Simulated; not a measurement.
This script for a ladder of methods at one geometry of C2H4AlCl, SMILES C=[C]([AlH2])Cl with the program through its Python package holds a mistake.

Script `c2h4alcl.py`:
```python
"""One geometry of C2H4AlCl, method by method."""

import dft as az

geometry_ang = [
    ("C", (-1.2485, 0.5631, -0.0583)),
    ("C", (-0.2561, -0.0601, -0.5669)),
    ("Al", (1.2796, -0.4827, 0.5455)),
    ("Cl", (-0.1742, -0.5604, -2.2488)),
    ("H", (-2.1493, 0.8296, -0.7166)),
    ("H", (-1.3121, 0.9471, 0.9649)),
    ("H", (1.3667, -0.029, 2.0943)),
    ("H", (2.5861, -1.2648, -0.07)),
]
mol = az.Crystal.molecule()
for symbol, xyz in geometry_ang:
    mol = mol.atom(symbol, xyz)

setup = mol.calculation().basis(gaussian="cc-pVDZ").charge(0.5)

methods = ["mp2", "ccsd", "ccsd_t"]
batch = az.Session.batch([setup.correlation(m).input() for m in methods])
reports = sorted(batch.plan().execute().molecular_reports, key=lambda each: each["member"])
print(f"Hartree-Fock reference {reports[0]['reference_energy_ev'] / 27.211386246:.6f} Ha")
best = reports[-1]["free_energy_ev"] - reports[-1]["reference_energy_ev"]
for method, each in zip(methods, reports):
    gained = each["free_energy_ev"] - each["reference_energy_ev"]
    print(f"{method:8s} total {each['free_energy_ev'] / 27.211386246:.6f} Ha  correlation {gained:9.4f} eV  ({100 * gained / best:.1f} % of the last)")
```

```console
$ python c2h4alcl.py
Traceback (most recent call last):
  File "c2h4alcl.py", line 22, in <module>
    batch = az.Session.batch([setup.correlation(m).input() for m in methods])
dft.GaussianBasisError: member 0 of the batch: invalid value for `total_charge`: a molecule in open space takes a whole number
```

Why does it end like this?

The fault: a molecule's charge must be whole. The change:

```diff
--- before
+++ after
@@ -18,3 +18,3 @@
 
-setup = mol.calculation().basis(gaussian="cc-pVDZ").charge(0.5)
+setup = mol.calculation().basis(gaussian="cc-pVDZ")
```

With that change:

Running `python c2h4alcl.py` prints:
```text
Hartree-Fock reference -779.441857 Ha
mp2      total -779.905391 Ha  correlation  -12.6134 eV  (88.1 % of the last)
ccsd     total -779.951643 Ha  correlation  -13.8720 eV  (96.9 % of the last)
ccsd_t   total -779.967879 Ha  correlation  -14.3138 eV  (100.0 % of the last)
```

Caveats:
- Total energies depend on the basis set; only differences at equal settings carry meaning.
- The geometry is a force-field or estimated start, not a minimum of this method, and the basis set is short of its limit. A lower total doesn't mark the better method: functionals have no common bound, and MP2 and coupled cluster aren't variational.
- Inner cores stay frozen, so this is valence correlation.
- For Al to Cl the sets with a tight d function, cc-pV(X+d)Z, are usual.
